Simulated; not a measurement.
# ZrP2: what a guessed cell relaxes into, part 2 of 3

Where does this trial cell of ZrP2 go when cell and atoms are let free?

DFT PBE, scalar-relativistic, plane waves, PAW. Earlier steps stand in the parts before.

## (3) Rough relaxation on the coarse mesh

input.yaml

```yaml
crystal:
  lattice:
    - [3.7554199, 0.0, 0.0]
    - [-1.87770995, 3.25228904, 0.0]
    - [0.0, 0.0, 4.02314261]
  atoms:
    - { symbol: Zr, position: [0.0, 0.0, 0.0] }
    - { symbol: P, position: [0.33333333, 0.66666667, 0.5] }
    - { symbol: P, position: [0.66666667, 0.33333333, 0.5] }
basis:
  ecutwfc: 420
kpoints:
  mp_grid: { grid: [6, 6, 4] }
hamiltonian:
  xc: pbe
scf:
  occupations: { method: gaussian, width: 0.1 }
  lower_state_search: "off"
output:
  forces: true
  stress: true
  eigenvalues: true
relax:
  adjacent_minimum: "off"
  f_tol: 0.04
  max_steps: 70
  cell: { stress_tol: 0.4 }
```

The run is started by

```
$ dft run input.yaml --threads 1 --pin off --max-ram 2560MiB --backend cpu --events-out ev --progress --plain --runs-dir out
```

The log of the run:

```text
Warning: RAYON_NUM_THREADS=1 ignored (pool sized by the plan → 1); use --threads N
Engine: dft, aarch64-unknown-linux-gnu
Pseudopotentials: kind: paw
Pseudopotential: Zr, paw, valence charge 12, recommended cutoff 420 eV (normal), Zr.paw
Pseudopotential: P, paw, valence charge 5, recommended cutoff 420 eV (normal), P.paw
Functional definition: PBE
  parameter kappa = 0.804
  parameter beta = 0.06672455060314922
  exchange = pbe_x(kappa = kappa, mu = beta*pi^2/3)
  correlation = pbe_c(beta = beta)
Crystal: 3 atoms, lattice volume = 49.138 Å³
Basis set: ecut = 420 eV, 973 PW (Γ), exchange–correlation on 54×54×54 points (8 copies of the dense FFT grid, shifted against one another)
Bands: 15, of which v1, the nominal top of the filled ones, is band 11 counted from 1 (10 counted from 0)
Symmetry: 24 space group operations
Space group: P6/mmm (ITA 191), of the structure as read, at distance tolerance 3.7e-5 Å
k-points: 21 of 144
Non-local potential: Zr, projectors of the file, l = 0: 3, l = 1: 2, l = 2: 2, l = 3: 2
Non-local potential: P, projectors of the file, l = 0: 2, l = 1: 2, l = 2: 2
PAW form: soft (Blöchl's): semilocal exchange-correlation on the pseudo side does not see the compensation charge
PAW one-centre angular grid: Zr, 590 points (default); XC on 64 Gauss nodes
PAW one-centre angular grid: P, 110 points (default); XC on 64 Gauss nodes
Initial density: superposition of atomic densities (neutral atoms: chi_scale 0, normalization atom), corrected by the library's trained network
Initial wavefunctions: pseudopotential atomic-orbital guess
Functional: x = pbe(κ = 0.804, μ = 0.2195149727645171), c = pbe(β = 0.06672455060314922)
SCF iter   1: F=—  HF=-5695.249551 eV  |F-HF|=—  |Δ(HF+E_count)|=         —  Δρ=6.05e-3  dr2=3.41e-2  ethr=1.77e-3  ⟨swp⟩=5.7  Hψ=1819  notcnv=0
preconditioner: auto → none  [metal: Δε(μ)=0.030 eV  Ē_g=7.975 eV  σ=0.100 eV  W_gap=0.16  n_scr=8 (ndim 8)  ℏωp=19.8 eV  f_vac=0.000  D(μ)=3.22/eV (n_scr^D=28)  sad-step TF]
SCF iter   2: F=—  HF=-5695.245088 eV  |F-HF|=—  |Δ(HF+E_count)|=   4.46e-3  Δρ=4.00e-3  dr2=1.75e-2  ethr=1.55e-4  ⟨swp⟩=1.2  Hψ=494  notcnv=0
SCF iter   3: F=—  HF=-5695.241670 eV  |F-HF|=—  |Δ(HF+E_count)|=   3.42e-3  Δρ=6.77e-4  dr2=3.82e-4  ethr=7.96e-5  ⟨swp⟩=2.0  Hψ=414  notcnv=0
SCF iter   4: F=—  HF=-5695.241561 eV  |F-HF|=—  |Δ(HF+E_count)|=   1.09e-4  Δρ=1.43e-4  dr2=3.75e-6  ethr=1.74e-6  ⟨swp⟩=2.0  Hψ=451  notcnv=0
SCF iter   5: F=—  HF=-5695.241579 eV  |F-HF|=—  |Δ(HF+E_count)|=   1.81e-5  Δρ=3.31e-5  dr2=4.17e-7  ethr=1.70e-8  ⟨swp⟩=2.1  Hψ=517  notcnv=0
SCF iter   6: F=-5695.241579 eV  HF=-5695.241580 eV  |F-HF|=1.62e-8  |Δ(HF+E_count)|=   1.15e-7  Δρ=5.50e-6  dr2=2.31e-8  ethr=4.55e-10  ⟨swp⟩=7.5  Hψ=1629  notcnv=0
SCF 1 converged in 6 iterations: F = -5695.241579 eV  dr2 = 2.31e-8
relax step   1: F+E_penalty+E_count = -5695.24157949 eV  Δ(F+E_penalty+E_count) = +0.000e0 eV  max|allowed force component| = 2.467e-16 eV/Å  Δτ_max = 0.0000 Å  P = +4.729 GPa  Ω = 49.138 Å³  (6 SCF iters, dr2 threshold 1.00e-7 eV, accepted)
Crystal: 3 atoms, lattice volume = 48.814 Å³
Basis set: ecut = 420 eV, 913 PW (Γ), exchange–correlation on 54×54×54 points (8 copies of the dense FFT grid, shifted against one another)
Initial density: handed on by an earlier stage of this run
Initial wavefunctions: those handed on with the density
iter 1 solved again at ethr=8.13e-5 eV; its pass at ethr=3.10e-3 eV (dr2=1.79e-2 eV) is discarded
SCF iter   1: F=—  HF=-5695.767463 eV  |F-HF|=—  |Δ(HF+E_count)|=         —  Δρ=5.30e-3  dr2=1.83e-2  ethr=8.13e-5  ⟨swp⟩=1.4  Hψ=2236  notcnv=0
preconditioner: auto → none  [insulator: Δε(μ)=0.166 eV  Ē_g=7.885 eV  σ=0.100 eV  W_gap=0.61  n_scr=8 (ndim 8)  ℏωp=19.9 eV  f_vac=0.000  D(μ)=2.34/eV (n_scr^D=20)  ε∞_Penn≈7.4]
SCF iter   2: F=—  HF=-5695.761432 eV  |F-HF|=—  |Δ(HF+E_count)|=   6.03e-3  Δρ=1.90e-3  dr2=1.16e-3  ethr=8.13e-5  ⟨swp⟩=2.6  Hψ=479  notcnv=0
SCF iter   3: F=—  HF=-5695.761162 eV  |F-HF|=—  |Δ(HF+E_count)|=   2.70e-4  Δρ=5.43e-4  dr2=8.39e-5  ethr=5.26e-6  ⟨swp⟩=2.0  Hψ=404  notcnv=0
SCF iter   4: F=—  HF=-5695.761157 eV  |F-HF|=—  |Δ(HF+E_count)|=   4.49e-6  Δρ=6.79e-5  dr2=1.46e-6  ethr=3.82e-7  ⟨swp⟩=2.2  Hψ=423  notcnv=0
iter 5 did not close the SCF: its close was put off for the readings that it lacked (scf_convergence_deferred on its scf_iter line)
SCF iter   5: F=-5695.761157 eV  HF=-5695.761157 eV  |F-HF|=1.58e-9  |Δ(HF+E_count)|=   2.09e-7  Δρ=1.39e-5  dr2=6.73e-8  ethr=6.63e-9  ⟨swp⟩=2.5  Hψ=483  notcnv=0
SCF iter   6: F=-5695.761157 eV  HF=-5695.761157 eV  |F-HF|=5.67e-10  |Δ(HF+E_count)|=   1.60e-8  Δρ=2.77e-6  dr2=2.73e-9  ethr=3.06e-10  ⟨swp⟩=3.3  Hψ=1513  notcnv=0
SCF 2 converged in 6 iterations: F = -5695.761157 eV  dr2 = 2.73e-9
relax step   2: F+E_penalty+E_count = -5695.76115736 eV  Δ(F+E_penalty+E_count) = -5.196e-1 eV  max|allowed force component| = 5.674e-16 eV/Å  Δτ_max = 0.0000 Å  P = +2.857 GPa  Ω = 48.814 Å³  energy of the carried Pulay correction = +4.503e-5 eV  (6 SCF iters, dr2 threshold 3.00e-7 eV, accepted)
Crystal: 3 atoms, lattice volume = 48.407 Å³
Basis set: ecut = 420 eV, 949 PW (Γ), exchange–correlation on 54×54×54 points (8 copies of the dense FFT grid, shifted against one another)
iter 1 solved again at ethr=8.45e-5 eV; its pass at ethr=3.10e-3 eV (dr2=1.86e-2 eV) is discarded
SCF iter   1: F=—  HF=-5696.127440 eV  |F-HF|=—  |Δ(HF+E_count)|=         —  Δρ=5.20e-3  dr2=1.88e-2  ethr=8.45e-5  ⟨swp⟩=1.3  Hψ=2238  notcnv=0
preconditioner: auto → none  [metal: Δε(μ)=0.105 eV  Ē_g=7.932 eV  σ=0.100 eV  W_gap=0.48  n_scr=8 (ndim 8)  ℏωp=20.0 eV  f_vac=0.000  D(μ)=1.76/eV (n_scr^D=20)]
SCF iter   2: F=—  HF=-5696.121560 eV  |F-HF|=—  |Δ(HF+E_count)|=   5.88e-3  Δρ=1.93e-3  dr2=1.03e-3  ethr=8.45e-5  ⟨swp⟩=2.6  Hψ=490  notcnv=0
SCF iter   3: F=—  HF=-5696.121317 eV  |F-HF|=—  |Δ(HF+E_count)|=   2.43e-4  Δρ=6.29e-4  dr2=9.91e-5  ethr=4.66e-6  ⟨swp⟩=1.4  Hψ=343  notcnv=0
SCF iter   4: F=—  HF=-5696.121310 eV  |F-HF|=—  |Δ(HF+E_count)|=   7.01e-6  Δρ=5.14e-5  dr2=6.03e-7  ethr=4.51e-7  ⟨swp⟩=2.0  Hψ=444  notcnv=0
iter 5 did not close the SCF: its close was put off for the readings that it lacked (scf_convergence_deferred on its scf_iter line)
SCF iter   5: F=-5696.121310 eV  HF=-5696.121310 eV  |F-HF|=1.81e-9  |Δ(HF+E_count)|=   1.86e-7  Δρ=1.42e-5  dr2=5.53e-8  ethr=2.74e-9  ⟨swp⟩=2.3  Hψ=490  notcnv=0
SCF iter   6: F=-5696.121310 eV  HF=-5696.121310 eV  |F-HF|=5.20e-10  |Δ(HF+E_count)|=   1.43e-8  Δρ=2.35e-6  dr2=1.71e-9  ethr=2.51e-10  ⟨swp⟩=2.6  Hψ=1255  notcnv=0
SCF 3 converged in 6 iterations: F = -5696.121310 eV  dr2 = 1.71e-9
relax step   3: F+E_penalty+E_count = -5696.12131039 eV  Δ(F+E_penalty+E_count) = -3.602e-1 eV  max|allowed force component| = 3.947e-16 eV/Å  Δτ_max = 0.0000 Å  P = +2.768 GPa  Ω = 48.407 Å³  energy of the carried Pulay correction = +1.083e-4 eV  (6 SCF iters, dr2 threshold 3.00e-7 eV, accepted)
Crystal: 3 atoms, lattice volume = 50.621 Å³
Basis set: ecut = 420 eV, 971 PW (Γ), exchange–correlation on 54×54×54 points (8 copies of the dense FFT grid, shifted against one another)
iter 1 solved again at ethr=8.73e-5 eV; its pass at ethr=3.10e-3 eV (dr2=1.92e-2 eV) is discarded
SCF iter   1: F=—  HF=-5696.333033 eV  |F-HF|=—  |Δ(HF+E_count)|=         —  Δρ=6.22e-3  dr2=1.93e-2  ethr=8.73e-5  ⟨swp⟩=1.1  Hψ=2277  notcnv=0
preconditioner: auto → none  [metal: Δε(μ)=0.076 eV  Ē_g=7.547 eV  σ=0.100 eV  W_gap=0.40  n_scr=8 (ndim 8)  ℏωp=19.5 eV  f_vac=0.000  D(μ)=1.75/eV (n_scr^D=8)]
SCF iter   2: F=—  HF=-5696.327671 eV  |F-HF|=—  |Δ(HF+E_count)|=   5.36e-3  Δρ=2.60e-3  dr2=1.92e-3  ethr=8.73e-5  ⟨swp⟩=2.5  Hψ=443  notcnv=0
SCF iter   3: F=—  HF=-5696.327378 eV  |F-HF|=—  |Δ(HF+E_count)|=   2.94e-4  Δρ=6.42e-4  dr2=1.10e-4  ethr=8.75e-6  ⟨swp⟩=1.1  Hψ=322  notcnv=0
SCF iter   4: F=—  HF=-5696.327385 eV  |F-HF|=—  |Δ(HF+E_count)|=   7.02e-6  Δρ=4.97e-5  dr2=7.59e-7  ethr=5.02e-7  ⟨swp⟩=1.9  Hψ=429  notcnv=0
iter 5 did not close the SCF: its close was put off for the readings that it lacked (scf_convergence_deferred on its scf_iter line)
SCF iter   5: F=-5696.327385 eV  HF=-5696.327385 eV  |F-HF|=5.42e-9  |Δ(HF+E_count)|=   3.03e-7  Δρ=7.03e-6  dr2=1.18e-8  ethr=3.45e-9  ⟨swp⟩=2.7  Hψ=546  notcnv=0
SCF iter   6: F=-5696.327385 eV  HF=-5696.327385 eV  |F-HF|=3.56e-10  |Δ(HF+E_count)|=   8.41e-9  Δρ=9.88e-7  dr2=5.77e-10  ethr=5.37e-11  ⟨swp⟩=2.5  Hψ=1230  notcnv=0
SCF 4 converged in 6 iterations: F = -5696.327385 eV  dr2 = 5.77e-10
relax step   4: F+E_penalty+E_count = -5696.32738484 eV  Δ(F+E_penalty+E_count) = -2.061e-1 eV  max|allowed force component| = 3.824e-16 eV/Å  Δτ_max = 0.0000 Å  P = -2.998 GPa  Ω = 50.621 Å³  energy of the carried Pulay correction = -3.780e-4 eV  (6 SCF iters, dr2 threshold 3.00e-7 eV, accepted)
Crystal: 3 atoms, lattice volume = 48.438 Å³
Basis set: ecut = 420 eV, 947 PW (Γ), exchange–correlation on 54×54×54 points (8 copies of the dense FFT grid, shifted against one another)
iter 1 solved again at ethr=7.22e-5 eV; its pass at ethr=3.10e-3 eV (dr2=1.59e-2 eV) is discarded
SCF iter   1: F=—  HF=-5696.333231 eV  |F-HF|=—  |Δ(HF+E_count)|=         —  Δρ=4.14e-3  dr2=1.62e-2  ethr=7.22e-5  ⟨swp⟩=1.2  Hψ=2221  notcnv=0
preconditioner: auto → none  [metal: Δε(μ)=0.078 eV  Ē_g=7.634 eV  σ=0.100 eV  W_gap=0.41  n_scr=8 (ndim 8)  ℏωp=20.0 eV  f_vac=0.000  D(μ)=1.44/eV (n_scr^D=8)]
SCF iter   2: F=—  HF=-5696.328748 eV  |F-HF|=—  |Δ(HF+E_count)|=   4.48e-3  Δρ=1.26e-3  dr2=5.52e-4  ethr=7.22e-5  ⟨swp⟩=2.4  Hψ=421  notcnv=0
SCF iter   3: F=—  HF=-5696.328646 eV  |F-HF|=—  |Δ(HF+E_count)|=   1.02e-4  Δρ=4.39e-4  dr2=5.06e-5  ethr=2.51e-6  ⟨swp⟩=2.0  Hψ=399  notcnv=0
SCF iter   4: F=—  HF=-5696.328650 eV  |F-HF|=—  |Δ(HF+E_count)|=   3.62e-6  Δρ=2.40e-5  dr2=2.74e-7  ethr=2.30e-7  ⟨swp⟩=1.5  Hψ=374  notcnv=0
iter 5 did not close the SCF: its close was put off for the readings that it lacked (scf_convergence_deferred on its scf_iter line)
SCF iter   5: F=-5696.328650 eV  HF=-5696.328650 eV  |F-HF|=2.53e-9  |Δ(HF+E_count)|=   1.83e-8  Δρ=3.87e-6  dr2=6.31e-9  ethr=1.25e-9  ⟨swp⟩=2.3  Hψ=519  notcnv=0
SCF iter   6: F=-5696.328650 eV  HF=-5696.328650 eV  |F-HF|=1.00e-11  |Δ(HF+E_count)|=  8.29e-10  Δρ=8.55e-7  dr2=1.86e-10  ethr=2.87e-11  ⟨swp⟩=2.0  Hψ=1034  notcnv=0
the search or the solves at the SCF's close seem to have found levels that the self-consistency loop had missed (the run counts 1). By its estimate they hold under 1e-12 electrons; where the run keeps them, the occupations were computed again with them
SCF 5 converged in 6 iterations: F = -5696.328650 eV  dr2 = 1.86e-10
relax step   5: F+E_penalty+E_count = -5696.32864984 eV  Δ(F+E_penalty+E_count) = -1.265e-3 eV  max|allowed force component| = 6.415e-16 eV/Å  Δτ_max = 0.0000 Å  P = +2.210 GPa  Ω = 48.438 Å³  energy of the carried Pulay correction = +5.609e-5 eV  (6 SCF iters, dr2 threshold 3.00e-7 eV, accepted)
Crystal: 3 atoms, lattice volume = 49.367 Å³
iter 1 solved again at ethr=2.04e-5 eV; its pass at ethr=3.10e-3 eV (dr2=4.49e-3 eV) is discarded
SCF iter   1: F=—  HF=-5696.364790 eV  |F-HF|=—  |Δ(HF+E_count)|=         —  Δρ=2.32e-3  dr2=4.46e-3  ethr=2.04e-5  ⟨swp⟩=1.5  Hψ=2223  notcnv=0
preconditioner: auto → none  [metal: Δε(μ)=0.123 eV  Ē_g=7.647 eV  σ=0.100 eV  W_gap=0.50  n_scr=8 (ndim 8)  ℏωp=19.8 eV  f_vac=0.000  D(μ)=0.93/eV (n_scr^D=6)]
SCF iter   2: F=—  HF=-5696.363488 eV  |F-HF|=—  |Δ(HF+E_count)|=   1.30e-3  Δρ=7.72e-4  dr2=1.83e-4  ethr=2.03e-5  ⟨swp⟩=2.5  Hψ=437  notcnv=0
SCF iter   3: F=—  HF=-5696.363468 eV  |F-HF|=—  |Δ(HF+E_count)|=   2.03e-5  Δρ=2.68e-4  dr2=1.71e-5  ethr=8.34e-7  ⟨swp⟩=1.6  Hψ=365  notcnv=0
iter 4 did not close the SCF: its close was put off for the readings that it lacked (scf_convergence_deferred on its scf_iter line)
SCF iter   4: F=-5696.363469 eV  HF=-5696.363469 eV  |F-HF|=2.93e-9  |Δ(HF+E_count)|=   7.00e-7  Δρ=1.18e-5  dr2=4.24e-8  ethr=7.79e-8  ⟨swp⟩=1.0  Hψ=315  notcnv=0
iter 5 did not close the SCF: its close was put off for the readings that it lacked (scf_convergence_deferred on its scf_iter line)
SCF iter   5: F=-5696.363469 eV  HF=-5696.363469 eV  |F-HF|=5.46e-12  |Δ(HF+E_count)|=   4.43e-8  Δρ=3.11e-6  dr2=2.66e-9  ethr=1.93e-10  ⟨swp⟩=2.6  Hψ=522  notcnv=0
SCF iter   6: F=-5696.363469 eV  HF=-5696.363469 eV  |F-HF|=5.46e-12  |Δ(HF+E_count)|=  2.62e-10  Δρ=3.30e-7  dr2=2.05e-11  ethr=1.21e-11  ⟨swp⟩=1.9  Hψ=1122  notcnv=0
SCF 6 converged in 6 iterations: F = -5696.363469 eV  dr2 = 2.05e-11
relax step   6: F+E_penalty+E_count = -5696.36346870 eV  Δ(F+E_penalty+E_count) = -3.482e-2 eV  max|allowed force component| = 2.714e-16 eV/Å  Δτ_max = 0.0000 Å  P = -0.194 GPa  Ω = 49.367 Å³  energy of the carried Pulay correction = -1.276e-4 eV  (6 SCF iters, dr2 threshold 3.00e-7 eV, accepted)
Crystal: 3 atoms, lattice volume = 49.330 Å³
iter 1 solved again at ethr=5.19e-7 eV; its pass at ethr=3.10e-3 eV (dr2=1.14e-4 eV) is discarded
SCF iter   1: F=—  HF=-5696.364951 eV  |F-HF|=—  |Δ(HF+E_count)|=         —  Δρ=5.05e-4  dr2=1.45e-4  ethr=5.19e-7  ⟨swp⟩=2.8  Hψ=2199  notcnv=0
preconditioner: auto → none  [insulator: Δε(μ)=0.138 eV  Ē_g=7.618 eV  σ=0.100 eV  W_gap=0.54  n_scr=8 (ndim 8)  ℏωp=19.8 eV  f_vac=0.000  D(μ)=0.87/eV (n_scr^D=6)  ε∞_Penn≈7.7]
SCF iter   2: F=—  HF=-5696.364913 eV  |F-HF|=—  |Δ(HF+E_count)|=   3.78e-5  Δρ=1.96e-4  dr2=1.01e-5  ethr=5.19e-7  ⟨swp⟩=2.5  Hψ=482  notcnv=0
SCF iter   3: F=—  HF=-5696.364912 eV  |F-HF|=—  |Δ(HF+E_count)|=   1.10e-6  Δρ=6.05e-5  dr2=8.20e-7  ethr=4.57e-8  ⟨swp⟩=1.1  Hψ=323  notcnv=0
iter 4 did not close the SCF: its close was put off for the readings that it lacked (scf_convergence_deferred on its scf_iter line)
SCF iter   4: F=-5696.364912 eV  HF=-5696.364912 eV  |F-HF|=2.09e-11  |Δ(HF+E_count)|=   4.37e-8  Δρ=3.38e-6  dr2=3.74e-9  ethr=3.73e-9  ⟨swp⟩=1.1  Hψ=323  notcnv=0
iter 5 did not close the SCF: its close was put off for the readings that it lacked (scf_convergence_deferred on its scf_iter line)
SCF iter   5: F=-5696.364912 eV  HF=-5696.364912 eV  |F-HF|=4.91e-11  |Δ(HF+E_count)|=  8.73e-10  Δρ=7.81e-7  dr2=1.98e-10  ethr=1.70e-11  ⟨swp⟩=2.0  Hψ=518  notcnv=0
SCF iter   6: F=-5696.364912 eV  HF=-5696.364912 eV  |F-HF|=1.82e-12  |Δ(HF+E_count)|=  1.73e-11  Δρ=1.26e-7  dr2=3.72e-12  ethr=1.00e-12  ⟨swp⟩=1.5  Hψ=1062  notcnv=0
SCF 7 converged in 6 iterations: F = -5696.364912 eV  dr2 = 3.72e-12
relax step   7: F+E_penalty+E_count = -5696.36491239 eV  Δ(F+E_penalty+E_count) = -1.444e-3 eV  max|allowed force component| = 1.776e-15 eV/Å  Δτ_max = 0.0000 Å  P = -0.118 GPa  Ω = 49.330 Å³  energy of the carried Pulay correction = -1.228e-4 eV  (6 SCF iters, dr2 threshold 3.00e-7 eV, accepted)
Basis set: ecut = 420 eV, 971 PW (Γ), exchange–correlation on 60×60×48 points (8 copies of the dense FFT grid, shifted against one another)
Initial wavefunctions: pseudopotential atomic-orbital guess (no wavefunctions were taken with the density)
iter 1 solved again at ethr=5.00e-8 eV; its pass at ethr=3.10e-3 eV (dr2=1.10e-5 eV) is discarded
SCF iter   1: F=—  HF=-5696.369585 eV  |F-HF|=—  |Δ(HF+E_count)|=         —  Δρ=2.78e-4  dr2=3.91e-6  ethr=5.00e-8  ⟨swp⟩=3.2  Hψ=2747  notcnv=0
preconditioner: auto → none  [insulator: Δε(μ)=0.136 eV  Ē_g=7.619 eV  σ=0.100 eV  W_gap=0.53  n_scr=8 (ndim 8)  ℏωp=19.8 eV  f_vac=0.000  D(μ)=0.87/eV (n_scr^D=6)  ε∞_Penn≈7.7]
SCF iter   2: F=—  HF=-5696.369598 eV  |F-HF|=—  |Δ(HF+E_count)|=   1.27e-5  Δρ=1.42e-4  dr2=9.69e-7  ethr=1.78e-8  ⟨swp⟩=2.0  Hψ=469  notcnv=0
SCF iter   3: F=—  HF=-5696.369606 eV  |F-HF|=—  |Δ(HF+E_count)|=   7.63e-6  Δρ=4.27e-6  dr2=6.76e-9  ethr=4.40e-9  ⟨swp⟩=2.0  Hψ=465  notcnv=0
iter 4 did not close the SCF: its close was put off for the readings that it lacked (scf_convergence_deferred on its scf_iter line)
SCF iter   4: F=-5696.369606 eV  HF=-5696.369606 eV  |F-HF|=8.28e-11  |Δ(HF+E_count)|=   3.22e-9  Δρ=8.96e-7  dr2=1.30e-10  ethr=3.07e-11  ⟨swp⟩=2.7  Hψ=535  notcnv=0
iter 5 did not close the SCF: its close was put off for the readings that it lacked (scf_convergence_deferred on its scf_iter line)
SCF iter   5: F=-5696.369606 eV  HF=-5696.369606 eV  |F-HF|=3.64e-12  |Δ(HF+E_count)|=  1.07e-10  Δρ=1.58e-7  dr2=4.02e-12  ethr=1.00e-12  ⟨swp⟩=2.2  Hψ=446  notcnv=0
SCF iter   6: F=-5696.369606 eV  HF=-5696.369606 eV  |F-HF|=9.09e-13  |Δ(HF+E_count)|=  4.55e-12  Δρ=1.77e-8  dr2=1.64e-13  ethr=1.00e-12  ⟨swp⟩=2.1  Hψ=1003  notcnv=0
SCF 8 converged in 6 iterations: F = -5696.369606 eV  dr2 = 1.64e-13
relax step   8: F+E_penalty+E_count = -5696.36960555 eV  Δ(F+E_penalty+E_count) = -4.693e-3 eV  max|allowed force component| = 1.616e-15 eV/Å  Δτ_max = 0.0000 Å  P = +0.018 GPa  Ω = 49.330 Å³  stress off target by 2.79e-1 GPa  SCF on the basis re-selected at this cell (its energy is not comparable with the rows above)  (6 SCF iters)
basis re-selected at this cell: Δ(F+E_penalty+E_count) = -4.693e-3 eV, ΔP = +0.136 GPa vs the last step (what re-selecting the basis moved, of the pressure what is left beyond the Pulay correction that the steps carried, after the strain that the cell walked since its last selection, with what the two solves' SCF thresholds leave and, on support functions, any second-order correction that the steps lacked; it is no measure of the basis error at this ecutwfc). The dense FFT grid was sized anew with the basis: this SCF ran on 30×30×24 points, the steps before it on 27×27×27, so part of this shift can come from that change (see relax.cell in the input reference). This SCF's stress stands 2.79e-1 GPa from its target on what of the cell is left free (relax.cell.stress_tol is 4.00e-1 GPa) and its largest allowed force component is 1.62e-15 eV/Å (relax.f_tol is 4.00e-2 eV/Å): within both
SCF converged after 6 iterations
Free energy (F): -5696.369606 eV
Harris-Foulkes:  -5696.369606 eV  (|F-HF|=9.09e-13)
Internal energy: -5696.365244 eV  (E = F + TS)
E sigma→0 (E₀):  -5696.367425 eV
Entropy (-TS):   -0.004361 eV (-1.454 meV/atom)
Fermi energy:    13.640440 eV
--- Per-component energies (eV) ---
  E_band       = -45.535836
  E_kinetic    = 477.357920
  E_local      = -707.342975  (includes V_loc(G=0)·N_el)
  E_nonlocal   = 146.766760
  E_hartree    = 224.294590
  E_xc         = -287.124660
  E_vxc        = -315.965778  (∫ρ·V_xc dr)
  E_paw        = -4092.343666  (= ΣΔE_a)
  E_vpaw       = -94.940971  (= ΣTr[D̂ρ^β])
  E_aug_tail   = 0.000032  (compensation charges beyond the density's cutoff)
  E_ewald      = -1457.973246
  E_smearing   = -0.004361  (= −TS)
  E_closure    = -0.000000  (closes the sum)
  Σ components = -5696.369606   (vs F -5696.369606, Δ=0.00e0)
--- Forces (eV/Å), atoms counted from 1 ---
  atom   1  Zr    -0.00000000    -0.00000000     0.00000000
  atom   2  P     -0.00000000    -0.00000000    -0.00000000
  atom   3  P      0.00000000     0.00000000     0.00000000
  max |Σ_I F_I| component: 7.40e-17 eV/Å
--- Stress (GPa, compression-positive) ---
       -0.111914      -0.000000       0.000000
       -0.000000      -0.111914      -0.000000
        0.000000      -0.000000       0.278763
  P = ⅓ Tr σ = 0.0183 GPa (0.183 kbar)
--- Band table (eV; the first three rows and the last of 21) ---
  k-point 0: bands = ["-36.0020", "-14.0174", "-14.0174", "-13.8857", "-1.2353", "7.4485", "7.7175", "7.7175", "11.3506", "11.3725", "12.8911", "12.8911", "15.1491", "15.1491", "16.6478"]
  k-point 1: bands = ["-35.9878", "-14.0824", "-13.9950", "-13.9950", "-0.6433", "7.9640", "7.9964", "8.2636", "8.2636", "11.2404", "11.2404", "13.9698", "14.6268", "14.6268", "14.9827"]
  k-point 2: bands = ["-35.9735", "-14.2714", "-13.9724", "-13.9724", "0.1284", "6.0324", "8.7040", "9.1022", "9.1022", "10.3540", "10.3540", "12.7869", "12.7869", "13.1913", "17.3797"]
  k-point 20: bands = ["-35.9695", "-14.2370", "-14.0223", "-14.0223", "2.0554", "2.0554", "7.2865", "8.7335", "8.7335", "13.0798", "13.0798", "13.8299", "16.0597", "16.0597", "17.4816"]
--- Relaxed structure (7 steps of the walk, 7 accepted, 1 SCFs on fresh bases) ---
  F+E_penalty+E_count = -5696.36960555 eV   max|allowed force component| = 1.616e-15 eV/Å   (the final SCF, on the basis selected at the relaxed cell)
  cell:  # Å, volume = 49.3300 Å³
    - [4.122743725234227, -2.2790988455165744e-33, 4.8081536631481255e-18]
    - [-2.0613718626171136, 3.5704007993457325, -2.4040768315740624e-18]
    - [5.150925430095041e-18, 1.1458655645557944e-33, 3.351259917196796]
  atoms:
    - { symbol: Zr, position: [-1.1744731313437773e-34, -8.389170590229668e-35, 0.0] }
    - { symbol: P, position: [0.3333333333333333, 0.6666666666666666, 0.5] }
    - { symbol: P, position: [0.6666666666666666, 0.3333333333333333, 0.5] }
```

Run time: 8.3 s. Hardware: 1 thread of Arm Neoverse V2, shared host; peak memory 0.31 GiB.

Relaxation path:

```csv
step,E - E(step 1) (eV/cell),largest force component (eV/Å),pressure (GPa),volume (Å³)
1,0.0000,0.0000,4.73,49.14
2,-0.5196,0.0000,2.86,48.81
3,-0.8797,0.0000,2.77,48.41
4,-1.0858,0.0000,-3.00,50.62
5,-1.0871,0.0000,2.21,48.44
6,-1.1219,0.0000,-0.19,49.37
7,-1.1233,0.0000,-0.12,49.33
8,-1.1280,0.0000,0.02,49.33
```

Step 1 is the start. Step 8 repeats the geometry before it on a plane-wave basis chosen anew for that cell, so its energy need not be comparable with the rows above.

|  | before | after | change |
| --- | --- | --- | --- |
| a (Å) | 3.755 | 4.123 | +9.8 % |
| b (Å) | 3.755 | 4.123 | +9.8 % |
| c (Å) | 4.023 | 3.351 | -16.7 % |
| volume (Å³/atom) | 16.38 | 16.44 | +0.4 % |
| shortest distance (Å) | 2.168 | 2.380 | +9.8 % |
| space group (0.01 Å) | P6/mmm | P6/mmm | same |

Forces and stress were held to the start's 24 operations: a distortion of lower symmetry was not tested.

[end of part 2 of 3]
